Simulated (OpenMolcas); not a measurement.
**CH4FGeN (SMILES [H]/N=[C](/F)[GeH3]) at UB3LYP/ANO-RCC-VDZP (DKH2, RICD fitting, scramble 0.25)**

We compute an energy scan of CH4FGeN. 

Program for the calculation: OpenMolcas 26.06.

2 further runs of the same task are left out: 2 set aside as unsound or not needed.

**1. The structure to begin with**

CH4FGeN has 8 atoms, charge 0, and is taken as a singlet. SMILES: `[H]/N=[C](/F)[GeH3]`. The coordinates come from a PBE0-D4/def2-TZVP relaxation.

Bond lengths: N1–C2 1.246 Å, C2–F3 1.346 Å, C2–Ge4 1.978 Å, N1–H5 1.016 Å, Ge4–H6 1.532 Å, Ge4–H7 1.534 Å, Ge4–H8 1.532 Å. Angles: N1–C2–F3 117.4°, N1–C2–Ge4 131.1°, F3–C2–Ge4 111.5°, C2–N1–H5 111.2°, C2–Ge4–H6 108.9°, C2–Ge4–H7 106.6°, C2–Ge4–H8 108.9°, H6–Ge4–H7 111.0°, H6–Ge4–H8 110.4°, H7–Ge4–H8 111.0°.

**2. An energy scan at UB3LYP/ANO-RCC-VDZP (DKH2, RICD fitting, scramble 0.25)**

Input file point1.xyz:

```xyz
8
R = 4.596
N      3.388590    -1.999234    -1.840190
C      2.400790    -2.194234    -1.106090
F      2.630090    -2.348634     0.210710
Ge     0.472790    -2.325334    -1.527190
H      3.109890    -1.896134    -2.811590
H     -1.766200     1.006900     0.710300
H      0.342990    -2.149934    -3.045590
H     -0.038010    -3.701134    -1.087990
```

Input file calc.inp:

```
* CH4FGeN Kohn-Sham DFT

&GATEWAY
  COORD
  point1.xyz
  BASIS
  ANO-RCC-VDZP
  GROUP
  NoSym
  RICD

&SEWARD

&SCF
  UHF
  KSDFT
  B3LYP
  SCRAMBLE
  0.25
  PRORBITALS
  0
>>> ForEach K in (1, 2, 3, 4, 5, 6, 7, 8, 9)

&GATEWAY
  COORD
  $CurrDir/point$K.xyz
  BASIS
  ANO-RCC-VDZP
  GROUP
  NoSym
  RICD

&SEWARD

&SCF
  UHF
  KSDFT
  B3LYP
  PRORBITALS
  0
  FILEORB
  $Project.UhfOrb
>>> EndDo
```

On the command line:

```console
export MOLCAS_MEM=1860
pymolcas calc.inp > calc.log
```

The program printed:

```text
--- Start Module: gateway ---
[...]
--- Stop Module: gateway /rc=_RC_ALL_IS_WELL_ ---
[...]
      Basis functions           89
[...]
       Convergence after  43 Iterations
[...]
::    Total KS-DFT energy                           -2293.9385313124
[...]
--- Start Module: seward ---
[...]
--- Stop Module: seward /rc=_RC_ALL_IS_WELL_ ---
[...]
--- Start Module: scf ---
[...]
       Convergence after   9 Iterations
[...]
::    Total KS-DFT energy                           -2294.0689611277
[...]
      Total spin, S                                    -0.0000000000
[...]
      Total electronic charge=   58.000000
      Total            charge=   -0.000000
[...]
      Dipole Moment (debye):
      Origin of the operator (angstrom)=   -0.2300    0.0553    0.2991
                   X= -2.5626E+00               Y=  1.2716E-01               Z= -1.6894E+00           Total=  3.0720E+00
      Quadrupole Moment (debye*angstrom):
[...]
--- Stop Module: scf /rc=_RC_ALL_IS_WELL_ ---
[...]
```

Run time: 4.6 min. Hardware: 1 thread of Intel Xeon Platinum 8259CL at 2.50GHz (Skylake/Cascade Lake), shared host; peak memory 0.24 GiB.

The scan, from its lowest point:

```csv
H6–Ge4 (Å),energy (kJ/mol)
4.596,363.2
3.677,357.0
3.064,332.7
2.604,269.6
2.221,167.0
1.915,75.5
1.685,17.6
1.532,0.0
1.379,20.8
```

**3. Summary of results**

Level: UB3LYP/ANO-RCC-VDZP (DKH2, RICD fitting, scramble 0.25).

```
                 quantity           value
lowest energy of the scan  -2294.07687 Eh
```
